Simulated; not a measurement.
**ZnTe3O: one candidate of a structure search**

Where does this trial cell of ZnTe3O go when cell and atoms are let free?

Program: an electronic-structure code. Level of theory: DFT PBE, scalar-relativistic, plane waves, PAW. These are calculated values, not measurements.

**1. The structure to begin with**

The structure is orthorhombic, space group Cmmm (No. 65). Conventional cell: a = 6.766 Å, b = 6.854 Å, c = 4.807 Å, α = 90.00°, β = 90.00°, γ = 90.00°. Zn (site symmetry mmm) has 6 Te at 2.40 to 2.41 Å as nearest neighbours. Te (site symmetry mmm) has 2 Zn at 2.40 Å as nearest neighbours. Around Te (site symmetry 2/m) lie 2 Zn at 2.41 Å. Around O (site symmetry mmm) lie 12 Te at 3.38 to 3.43 Å.

Coordinates:

```cif
data_structure
_symmetry_space_group_name_H-M 'Cmmm'
_symmetry_Int_Tables_number 65
_cell_length_a 6.7663
_cell_length_b 6.8536
_cell_length_c 4.8073
_cell_angle_alpha 90.000
_cell_angle_beta 90.000
_cell_angle_gamma 90.000
_cell_volume 222.93
loop_
_atom_site_label
_atom_site_type_symbol
_atom_site_symmetry_multiplicity
_atom_site_Wyckoff_symbol
_atom_site_fract_x
_atom_site_fract_y
_atom_site_fract_z
_atom_site_occupancy
Zn1 Zn 2 b 0.50000 0.00000 0.00000 1
Te1 Te 2 c 0.50000 0.00000 0.50000 1
Te2 Te 4 e 0.25000 0.75000 0.00000 1
O1 O 2 d 0.00000 0.00000 0.50000 1
```

A structure generator made this guess: species swapped into a database cell of KHgF3 (Cmmm, No. 65), with O on the K sites, Zn on the Hg sites and Te on the F sites. The dimensions are guesses.

**2. A first look at the guess**

The input, input.yaml:

```yaml
crystal:
  lattice:
    - [3.38314823, -3.42680197, 0.0]
    - [3.38314823, 3.42680197, 0.0]
    - [0.0, 0.0, 4.80734488]
  atoms:
    - { symbol: Zn, position: [0.5, 0.5, 0.0] }
    - { symbol: Te, position: [0.5, 0.5, 0.5] }
    - { symbol: Te, position: [0.5, 0.0, 0.0] }
    - { symbol: Te, position: [0.0, 0.5, 0.0] }
    - { symbol: O, position: [0.0, 0.0, 0.5] }
basis:
  ecutwfc: 420
kpoints:
  mp_grid: { grid: [4, 4, 4] }
hamiltonian:
  xc: pbe
scf:
  occupations: { method: gaussian, width: 0.1 }
  lower_state_search: "off"
output:
  forces: true
  stress: true
  eigenvalues: true
```

The run is started by

```sh
$ dft run input.yaml --threads 1 --pin off --max-ram 2560MiB --backend cpu --events-out ev --progress --plain --runs-dir out
```

Log (excerpt; [...] marks lines left out):

```text
[...]
SCF converged after 9 iterations
Free energy (F): -24818.052347 eV
[...]
E sigma→0 (E₀):  -24818.040350 eV
Entropy (-TS):   -0.023994 eV (-4.799 meV/atom)
Fermi energy:    9.776453 eV
[...]
--- Forces (eV/Å), atoms counted from 1 ---
  atom   1  Zn     0.00000000     0.00000000     0.00000000
  atom   2  Te     0.00000000     0.00000000     0.00000000
  atom   3  Te     0.00000000     0.00000000     0.00000000
  atom   4  Te     0.00000000     0.00000000     0.00000000
  atom   5  O      0.00000000     0.00000000     0.00000000
[...]
--- Stress (GPa, compression-positive) ---
       15.262993       0.000000       0.000000
        0.000000      16.500378       0.000000
        0.000000       0.000000      16.205308
  P = ⅓ Tr σ = 15.9896 GPa (159.896 kbar)
--- Band table (eV; the first three rows and the last of 21) ---
[...]
```

It took 6.2 s on 1 thread of Intel Xeon Platinum 8259CL at 2.50GHz (Skylake/Cascade Lake), shared host; peak memory 0.46 GiB.

The probe gives pressure 16.0 GPa, largest force 0.00 eV/Å, gap on this mesh none (metal). A cheap, loose relaxation comes first.

(Continued in part 2 of 4.)
